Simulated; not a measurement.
# MnHg: LDA, GGA and meta-GGA on one cell

Aim: hold the geometry of MnHg and change the functional (LDA, PBEsol, r²SCAN), with LAPW and PAW, to see how pressure and electronic structure move. Some runs scale the volume too.

Method: DFT, scalar-relativistic, functionals as named in each step.

### 1 Starting point

It takes space group Pm-3m (No. 221, cubic). Conventional cell: a = 3.315 Å, b = 3.315 Å, c = 3.315 Å, α = 90.00°, β = 90.00°, γ = 90.00°. Mn (site symmetry m-3m) has 8 Hg at 2.87 Å as nearest neighbours. Hg (site symmetry m-3m) has 8 Mn at 2.87 Å as nearest neighbours.

Structure file:

```
Mn Hg
1.0
     3.31500    0.00000    0.00000
     0.00000    3.31500    0.00000
     0.00000    0.00000    3.31500
Mn Hg
1 1
Direct
  0.50000 0.50000 0.50000
  0.00000 0.00000 0.00000
```

Atoms are numbered in the order of the input: Mn1, Hg2.

### 2 LDA, LAPW

File input.yaml:

```yaml
crystal:
  lattice:
    - [3.315, 0.0, 0.0]
    - [0.0, 3.315, 0.0]
    - [0.0, 0.0, 3.315]
  atoms:
    - { symbol: Mn, position: [0.5, 0.5, 0.5], spin: 4.0 }
    - { symbol: Hg, position: [0.0, 0.0, 0.0] }
magnetization:
  spin_polarized: true
kpoints:
  mp_grid: { grid: [11, 11, 11] }
  band_path:
    path:
      - [0.0, 0.0, 0.0]
      - [0.0, 0.5, 0.0]
      - [0.5, 0.5, 0.0]
      - [0.0, 0.0, 0.0]
      - [0.5, 0.5, 0.5]
      - [0.0, 0.5, 0.0]
      - [0.5, 0.5, 0.5]
      - [0.5, 0.5, 0.0]
    npoints: 5
scf:
  occupations: { method: fermi_dirac, width: 0.08 }
hamiltonian:
  xc: lda
  pseudopotentials: { kind: all_electron, lapw: { basis_error: 0.00025 } }
output:
  forces: true
  stress: true
  eigenvalues: true
```

### 3 LDA, PAW

Edit input.yaml of step 2 so:

```diff
@@ -27,3 +27,3 @@
   xc: lda
-  pseudopotentials: { kind: all_electron, lapw: { basis_error: 0.00025 } }
+  pseudopotentials: { kind: paw }
 output:
@@ -32 +32,2 @@
   eigenvalues: true
+  efg: { contact_densities: true }
```

### 4 LDA, LAPW, volume × 1.04

File input.yaml:

```yaml
crystal:
  lattice:
    - [3.3586234237, 0.0, 0.0]
    - [0.0, 3.3586234237, 0.0]
    - [0.0, 0.0, 3.3586234237]
  atoms:
    - { symbol: Mn, position: [0.5, 0.5, 0.5], spin: 4.0 }
    - { symbol: Hg, position: [0.0, 0.0, 0.0] }
magnetization:
  spin_polarized: true
kpoints:
  mp_grid: { grid: [11, 11, 11] }
scf:
  occupations: { method: fermi_dirac, width: 0.08 }
hamiltonian:
  xc: lda
  pseudopotentials: { kind: all_electron, lapw: { basis_error: 0.00025 } }
output:
  forces: true
  stress: true
  eigenvalues: true
```

### 5 LDA, PAW, volume × 1.04

Edit input.yaml of step 4 so:

```diff
@@ -16,3 +16,3 @@
   xc: lda
-  pseudopotentials: { kind: all_electron, lapw: { basis_error: 0.00025 } }
+  pseudopotentials: { kind: paw }
 output:
@@ -21 +21,2 @@
   eigenvalues: true
+  efg: { contact_densities: true }
```

### 6 PBEsol, LAPW

File input.yaml:

```yaml
crystal:
  lattice:
    - [3.315, 0.0, 0.0]
    - [0.0, 3.315, 0.0]
    - [0.0, 0.0, 3.315]
  atoms:
    - { symbol: Mn, position: [0.5, 0.5, 0.5], spin: 4.0 }
    - { symbol: Hg, position: [0.0, 0.0, 0.0] }
magnetization:
  spin_polarized: true
kpoints:
  mp_grid: { grid: [11, 11, 11] }
  band_path:
    path:
      - [0.0, 0.0, 0.0]
      - [0.0, 0.5, 0.0]
      - [0.5, 0.5, 0.0]
      - [0.0, 0.0, 0.0]
      - [0.5, 0.5, 0.5]
      - [0.0, 0.5, 0.0]
      - [0.5, 0.5, 0.5]
      - [0.5, 0.5, 0.0]
    npoints: 5
scf:
  occupations: { method: fermi_dirac, width: 0.08 }
hamiltonian:
  xc: pbesol
  pseudopotentials: { kind: all_electron, lapw: { basis_error: 0.00025 } }
output:
  forces: true
  stress: true
  eigenvalues: true
```

### 7 PBEsol, PAW

Edit input.yaml of step 6 so:

```diff
@@ -27,3 +27,3 @@
   xc: pbesol
-  pseudopotentials: { kind: all_electron, lapw: { basis_error: 0.00025 } }
+  pseudopotentials: { kind: paw }
 output:
@@ -32 +32,2 @@
   eigenvalues: true
+  efg: { contact_densities: true }
```

### 8 r²SCAN, LAPW

Edit input.yaml of step 7 so:

```diff
@@ -26,4 +26,4 @@
 hamiltonian:
-  xc: pbesol
-  pseudopotentials: { kind: paw }
+  xc: r2scan
+  pseudopotentials: { kind: all_electron, lapw: { basis_error: 0.00025 } }
 output:
@@ -32,2 +32 @@
   eigenvalues: true
-  efg: { contact_densities: true }
```

### 9 r²SCAN, PAW

Edit input.yaml of step 8 so:

```diff
@@ -27,3 +27,3 @@
   xc: r2scan
-  pseudopotentials: { kind: all_electron, lapw: { basis_error: 0.00025 } }
+  pseudopotentials: { kind: paw }
 output:
@@ -32 +32,2 @@
   eigenvalues: true
+  efg: { contact_densities: true }
```

(Steps that only read results are left out.)

Before running it: what results should come out? Wanted: pressure, LDA; pressure, PBEsol; pressure, r²SCAN; pressure, LDA, LAPW, volume × 1.04.

**Answer**, as computed:

| quantity | value |
| --- | --- |
| pressure, LDA (LAPW) | -9.97 GPa |
| pressure, PBEsol (LAPW) | -4.95 GPa |
| pressure, r²SCAN (LAPW) | 0.82 GPa |
| pressure, LDA, LAPW, volume × 1.04 | -11.50 GPa |

**Reading.** At the same cell the pressure rises in the order LDA (-10.0 GPa) < PBEsol (-4.9 GPa) < r²SCAN (0.8 GPa) (LAPW): the lower it is, the smaller the cell that the functional wants. Over the pairs set side by side here (LDA, LDA, PBEsol, r²SCAN), PAW stays within 0.04 GPa of LAPW. The magnetic state is the one reached from the start moments in this cell; it needn't be the ground state. Spin-orbit coupling is left out, though the cell holds Hg; in elements this heavy it can shift bands and gaps by tenths of an eV. With one magnetic atom in the cell only ferromagnetic order fits; the real order can differ.

Cost: 8 timed runs behind this (inputs of 2 atoms) took 9.2 s to 2.5 min of wall time each (median 44 s), on one thread (processor not recorded). The program was a development build.
